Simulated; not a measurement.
# MgF2: stress in a strained cell

MgF2 is deformed so: equal xy, yz and zx engineering shear strains of +3 %. What stress and forces result, by LAPW, PAW and all-electron datasets made for the crystal?

Method: DFT PBE, scalar-relativistic.

## 1. Starting point

Symmetry: P4_2/mnm, No. 136, tetragonal system. Conventional cell: a = 4.621 Å, b = 4.621 Å, c = 3.016 Å, α = 90.00°, β = 90.00°, γ = 90.00°. Around Mg (site symmetry mmm) lie 6 F at 1.98 Å. Around F (site symmetry m2m) lie 3 Mg at 1.98 Å.

As a file:

```cif
data_structure
_symmetry_space_group_name_H-M 'P4_2/mnm'
_symmetry_Int_Tables_number 136
_cell_length_a 4.6213
_cell_length_b 4.6213
_cell_length_c 3.0159
_cell_angle_alpha 90.000
_cell_angle_beta 90.000
_cell_angle_gamma 90.000
_cell_volume 64.41
loop_
_atom_site_label
_atom_site_type_symbol
_atom_site_symmetry_multiplicity
_atom_site_Wyckoff_symbol
_atom_site_fract_x
_atom_site_fract_y
_atom_site_fract_z
_atom_site_occupancy
Mg1 Mg 2 a 0.00000 0.00000 0.00000 1
F1 F 4 f 0.30280 0.30280 0.00000 1
```

The file gives the conventional cell by its symmetry; the runs use the cell typed in the input.

Atoms are numbered in the order of the input: Mg1, Mg2, F3, F4, F5, F6.

## 2. After the deformation

Space group P4_2/mnm before, C2/m after.

## 3. LAPW, all electrons

The input, input.yaml:

```yaml
crystal:
  lattice:
    - [4.6213, 0.0693195, 0.0693195]
    - [0.0693195, 4.6213, 0.0693195]
    - [0.0452385, 0.0452385, 3.0159]
  atoms:
    - { symbol: Mg, position: [0.0, 0.0, 0.0] }
    - { symbol: Mg, position: [0.5, 0.5, 0.5] }
    - { symbol: F, position: [0.3028, 0.3028, 0.0] }
    - { symbol: F, position: [0.1972, 0.8028, 0.5] }
    - { symbol: F, position: [0.6972, 0.6972, 0.0] }
    - { symbol: F, position: [0.8028, 0.1972, 0.5] }
kpoints:
  mp_grid: { grid: [5, 5, 7] }
  band_path:
    path:
      - [0.0, 0.0, 0.0]
      - [0.4857550193, -0.4857550193, 0.0]
      - [-0.4857550193, -0.5142449807, 0.0]
      - [-0.5, -0.5, 0.0]
      - [0.0, 0.0, 0.0]
      - [-0.5, -0.5, -0.5]
      - [-0.4639272634, -0.5360727366, -0.5]
      - [0.4639272634, -0.4639272634, -0.5]
      - [0.0, 0.0, -0.5]
    npoints: 5
scf:
  occupations: { method: fermi_dirac, width: 0.02 }
hamiltonian:
  xc: pbe
  pseudopotentials: { kind: all_electron, lapw: { basis_error: 0.001 } }
output:
  forces: true
  stress: true
  eigenvalues: true
```

The run is started by

```
> dft run input.yaml --threads 2 --pin off --max-ram 6144MiB --backend cpu --events-out ev --progress --plain --runs-dir out
```

## 4. Frozen-core PAW

The input, input.yaml:

```yaml
crystal:
  lattice:
    - [4.6213, 0.0693195, 0.0693195]
    - [0.0693195, 4.6213, 0.0693195]
    - [0.0452385, 0.0452385, 3.0159]
  atoms:
    - { symbol: Mg, position: [0.0, 0.0, 0.0] }
    - { symbol: Mg, position: [0.5, 0.5, 0.5] }
    - { symbol: F, position: [0.3028, 0.3028, 0.0] }
    - { symbol: F, position: [0.1972, 0.8028, 0.5] }
    - { symbol: F, position: [0.6972, 0.6972, 0.0] }
    - { symbol: F, position: [0.8028, 0.1972, 0.5] }
kpoints:
  mp_grid: { grid: [5, 5, 7] }
scf:
  occupations: { method: fermi_dirac, width: 0.02 }
hamiltonian:
  xc: pbe
  pseudopotentials: { kind: paw }
output:
  forces: true
  stress: true
  eigenvalues: true
  efg: { contact_densities: true }
  write_density: true
  write_potential: true
  elf: true
  volumetric_format: npy
```

## 5. Datasets made for this crystal

input.yaml: that of step 4 with these lines changed.

```diff
@@ -18,3 +18,3 @@
   xc: pbe
-  pseudopotentials: { kind: paw }
+  pseudopotentials: { kind: all_electron, datasets: crystal }
 output:
@@ -24,5 +24 @@
   efg: { contact_densities: true }
-  write_density: true
-  write_potential: true
-  elf: true
-  volumetric_format: npy
```

(Steps that only read results are left out.)

Before running it: what results should come out? Wanted: pressure; largest shear or deviatoric stress.

The runs gave:

| quantity | value |
| --- | --- |
| pressure | LAPW 6.57, PAW 6.55, crystal datasets 6.57 GPa |
| largest shear or deviatoric stress (LAPW) | 3.02 GPa |

The largest part of the stress beyond the pressure is 3.02 GPa in size, in the xy component; the atoms are carried along and not relaxed. No run of the undeformed cell stands beside it, so the pressure holds what the given cell had before the change. PAW: stress within 0.02 GPa of LAPW, forces within 2 meV/Å. Crystal datasets: stress within 0.01 GPa of LAPW, forces within 1 meV/Å.

Cost: 3 timed runs behind this (inputs of 6 atoms) took 2.1 to 16 s of wall time each, on 2 threads of Intel Xeon 6975P-C (Granite Rapids). The hosts were shared with other jobs. The program was a development build.
